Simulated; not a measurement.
# SnSb: the cost of one run

Computed with an electronic-structure code (DFT PBEsol, scalar-relativistic, plane waves, PAW, unless a step's input says otherwise).

2 further runs of the same task are left out: 2 set aside as unsound or not needed.

## (1) The system as given

It takes space group Pm-3m (No. 221, cubic). Conventional cell: a = 3.803 Å, b = 3.803 Å, c = 3.803 Å, α = 90.00°, β = 90.00°, γ = 90.00°. Around Sn (site symmetry m-3m) lie 8 Sb at 3.29 Å. Sb (site symmetry m-3m) is surrounded by 8 Sn at 3.29 Å.

Coordinates:

```xyz
2
Lattice="3.8033 0.0000 0.0000 0.0000 3.8033 0.0000 0.0000 0.0000 3.8033" Properties=species:S:1:pos:R:3 pbc="T T T"
Sn    1.9017    1.9017    1.9017
Sb    0.0000    0.0000    0.0000
```

Source of the structure: the Materials Project (structure only).

## (2) Quick check of gap, pressure and forces

File input.yaml:

```yaml
crystal:
  lattice:
    - [3.803308, 0.0, 0.0]
    - [0.0, 3.803308, 0.0]
    - [0.0, 0.0, 3.803308]
  atoms:
    - { symbol: Sn, position: [0.5, 0.5, 0.5] }
    - { symbol: Sb, position: [0.0, 0.0, 0.0] }
basis:
  ecutwfc: 420
kpoints:
  mp_grid: { grid: [6, 6, 6] }
hamiltonian:
  xc: pbesol
scf:
  occupations: { method: gaussian, width: 0.1 }
output:
  forces: true
  stress: true
  eigenvalues: true
```

On the command line:

```
$ dft run input.yaml --threads 1 --pin off --max-ram 1228MiB --backend cpu --events-out ev --progress --plain --runs-dir out
```

What time and memory should one allow on 1 thread of an x86-64 CPU, shared host?

About 1.7 s, with a peak of 0.37 GiB.
